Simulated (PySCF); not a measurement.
**CH3CuS (SMILES C[S][Cu]) at MP2/def2-SVP**

What is the vertical ionisation energy of CH3CuS at MP2/def2-SVP? Input form: a Python script.

The calculation is run with PySCF 2.14.0.

## (1) The molecule

CH3CuS: 6 atoms, total charge 0, spin state singlet. As SMILES, `C[S][Cu]`. The coordinates come from a PBE0-D4/def2-TZVP relaxation.

Bond lengths: C1–S2 1.819 Å, S2–Cu3 2.119 Å, C1–H4 1.092 Å, C1–H5 1.089 Å, C1–H6 1.089 Å. Angles: C1–S2–Cu3 104.2°, S2–C1–H4 106.3°, S2–C1–H5 112.1°, S2–C1–H6 112.0°, H4–C1–H5 108.3°, H4–C1–H6 108.3°, H5–C1–H6 109.7°.

## (2) The energy at MP2/def2-SVP

calc.py reads:

```python
# C[S][Cu]
from pyscf import gto, scf, mp

mol = gto.Mole()
mol.atom = '''
C     -0.361000     0.349400    -0.319400
S      0.131700    -1.355400     0.081400
Cu     1.727000    -1.126700     1.456800
H     -1.184100     0.271400    -1.032500
H      0.446800     0.908800    -0.789900
H     -0.718300     0.888500     0.557300
'''
mol.spin = 0
mol.max_memory = 1860
mol.basis = 'def2-svp'
mol.verbose = 3
mol.charge = 0
mol.build()

mf = scf.RHF(mol)
mf.conv_tol = 1e-10
mf.kernel()
if not mf.converged:
    mf = mf.newton().run(mf.mo_coeff, mf.mo_occ)

pt = mp.MP2(mf, frozen=11).run()
e_final = pt.e_tot
print('E(%s) = %.9f' % ('MP2', e_final))
```

Command:

```sh
OMP_NUM_THREADS=1 python calc.py
```

What it wrote:

```text
converged SCF energy = -2075.69778219207
E(RMP2) = -2076.35438914169  E_corr = -0.656606949620578
E(SCS-RMP2) = -2076.30874171537  E_corr = -0.610959523304339
E(MP2) = -2076.354389142
```

Run time: 1.4 s. Hardware: 1 thread of Arm Neoverse V2, shared host; peak memory 0.17 GiB.

## (3) The doublet cation at the same level

geometry.xyz reads:

```xyz
6

C     -0.361000     0.349400    -0.319400
S      0.131700    -1.355400     0.081400
Cu     1.727000    -1.126700     1.456800
H     -1.184100     0.271400    -1.032500
H      0.446800     0.908800    -0.789900
H     -0.718300     0.888500     0.557300
```

job.py reads:

```python
from pyscf import gto, mp

mol = gto.M(
    atom='geometry.xyz',
    basis='def2-svp',
    max_memory=1860,
    charge=1,
    verbose=3,
    spin=1,
)

mf = mol.UHF()
mf.conv_tol = 1e-10
mf.kernel()
if not mf.converged:
    mf = mf.newton().run(mf.mo_coeff, mf.mo_occ)

pt = mp.MP2(mf, frozen=11).run()
e_tot = pt.e_tot
print(f'total energy: {e_tot:.8f} hartree')
```

Command:

```sh
OMP_NUM_THREADS=1 python job.py
```

What it wrote:

```text
converged SCF energy = -2075.46126473177  <S^2> = 0.76093521  2S+1 = 2.0109055
E(UMP2) = -2076.08354544975  E_corr = -0.622280717972829
E(SCS-UMP2) = -2076.0397074266  E_corr = -0.578442694826825
total energy: -2076.08354545 hartree
```

Run time: 2.1 s. Hardware: 1 thread of Arm Neoverse V2, shared host; peak memory 0.19 GiB.

## (4) What came out

Level: MP2/def2-SVP, 11 core orbitals frozen.

| quantity | value |
| --- | --- |
| singlet CH3CuS: total energy | -2076.35439 Eh |
| singlet CH3CuS: dipole moment (Hartree–Fock density) | 5.60 D |
| singlet CH3CuS: HOMO energy (Hartree–Fock orbitals) | -7.88 eV |
| singlet CH3CuS: LUMO energy (Hartree–Fock orbitals) | 0.44 eV |
| singlet CH3CuS: HOMO–LUMO gap (Hartree–Fock orbitals) | 8.31 eV |
| singlet CH3CuS: correlation energy (11 core orbitals frozen) | -656.6 mEh |
| doublet cation: total energy | -2076.08355 Eh |
| doublet cation: HOMO energy (Hartree–Fock orbitals) (highest over α and β) | -15.93 eV |
| doublet cation: LUMO energy (Hartree–Fock orbitals) (lowest over α and β) | -5.17 eV |
| doublet cation: correlation energy (11 core orbitals frozen) | -622.3 mEh |
| doublet cation: ⟨S²⟩ of the reference determinant | 0.761 |
| vertical ionisation energy (to the doublet cation) | 7.370 eV |

The vertical ionisation energy comes to 7.37 eV (170 kcal/mol).
